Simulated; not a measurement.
# Co2ClO3: a trial structure relaxed

Where does Co2ClO3 go from the start given, structure listed in a database for this formula (R-3m, No. 166)?

Method: DFT PBE, scalar-relativistic, plane waves, PAW.

## (1) The system as given

Symmetry: R-3m, No. 166, trigonal system. Conventional cell: a = 6.485 Å, b = 6.485 Å, c = 13.101 Å, α = 90.00°, β = 90.00°, γ = 120.00°. Co (site symmetry -3m) has 6 O at 1.90 Å in its first shell of neighbours. Co (site symmetry 2/m) has 4 O at 1.95 Å and 2 Cl at 2.47 Å in its first shell of neighbours. Cl (site symmetry 3m) is surrounded by 3 Co at 2.47 Å. O (site symmetry m) has 3 Co at 1.90 to 1.95 Å in its first shell of neighbours.

Coordinates:

```
CELL_PARAMETERS angstrom
3.24235 1.87197 4.36688
-3.24235 1.87197 4.36688
0.00000 -3.74394 4.36688
ATOMIC_POSITIONS crystal
Co 0.50000 0.50000 0.50000
Co 0.50000 0.50000 0.00000
Co 0.00000 0.50000 0.50000
Co 0.50000 0.00000 0.50000
Cl 0.78960 0.78960 0.78960
Cl 0.21040 0.21040 0.21040
O 0.72324 0.33428 0.72324
O 0.72324 0.72324 0.33428
O 0.33428 0.72324 0.72324
O 0.27676 0.66572 0.27676
O 0.27676 0.27676 0.66572
O 0.66572 0.27676 0.27676
```

(A quick probe on a coarse mesh, which set the mesh and smearing, is not shown.)

## (3) Rough relaxation on the coarse mesh

Contents of input.yaml:

```yaml
crystal:
  lattice:
    - [3.2423490688, 1.8719711077, 4.3668813392]
    - [-3.2423490688, 1.8719711077, 4.3668813392]
    - [0.0, -3.7439422153, 4.3668813392]
  atoms:
    - { symbol: Co, position: [0.5, 0.5, 0.5], spin: -0.82 }
    - { symbol: Co, position: [0.5, 0.5, 0.0], spin: 0.92 }
    - { symbol: Co, position: [0.0, 0.5, 0.5], spin: 0.92 }
    - { symbol: Co, position: [0.5, 0.0, 0.5], spin: 0.92 }
    - { symbol: Cl, position: [0.789597, 0.789597, 0.789597] }
    - { symbol: Cl, position: [0.210403, 0.210403, 0.210403] }
    - { symbol: O, position: [0.723242, 0.334284, 0.723242] }
    - { symbol: O, position: [0.723242, 0.723242, 0.334284] }
    - { symbol: O, position: [0.334284, 0.723242, 0.723242] }
    - { symbol: O, position: [0.276758, 0.665716, 0.276758] }
    - { symbol: O, position: [0.276758, 0.276758, 0.665716] }
    - { symbol: O, position: [0.665716, 0.276758, 0.276758] }
basis:
  ecutwfc: 420
kpoints:
  mp_grid: { grid: [3, 3, 3] }
hamiltonian:
  xc: pbe
scf:
  occupations: { method: gaussian, width: 0.1 }
  lower_state_search: "off"
output:
  forces: true
  stress: true
  eigenvalues: true
  populations: true
magnetization:
  spin_polarized: true
relax:
  adjacent_minimum: "off"
  f_tol: 0.04
  max_steps: 70
  cell: { stress_tol: 0.4 }
```

Run with:

```sh
dft run input.yaml --threads 1 --pin off --max-ram 2560MiB --backend cpu --events-out ev --progress --plain --runs-dir out
```

Further runs follow: rough relaxation on the coarse mesh; the relaxation.

**Question.** What will these runs give?

**Answer**, as computed:

Formation energies count from the elements, computed with the same settings in runs not shown here.

| quantity | value |
| --- | --- |
| cell (conventional) | a = 6.097 Å, b = 6.097 Å, c = 13.307 Å, α = 90.00°, β = 90.00°, γ = 120.00° |
| space group | R-3m (No. 166) |
| volume | 11.90 Å³/atom |
| gap on the mesh | none (metal) |
| formation energy from the elements | -0.787 eV/atom |
| largest moment | 0.38 μB |

In words: The space group stayed R-3m, and from the first guess the volume went from 13.25 to 11.90 Å³/atom. With -0.79 eV/atom it lies under the elements, which doesn't yet make it stable against other compounds of them.

No U or exact exchange acts on the open 3d shell; in such an oxide or halide a metallic result can be the functional's failure.

Wall times with 12 atoms in the input: PBE single point, 4.2 min; PBE cell relaxation (3 runs), 3.8 to 30 min each. They ran on one thread of Arm Neoverse N1. The times give a sense of scale, and aren't a controlled comparison. The hosts were shared with other jobs. The program was a development build.
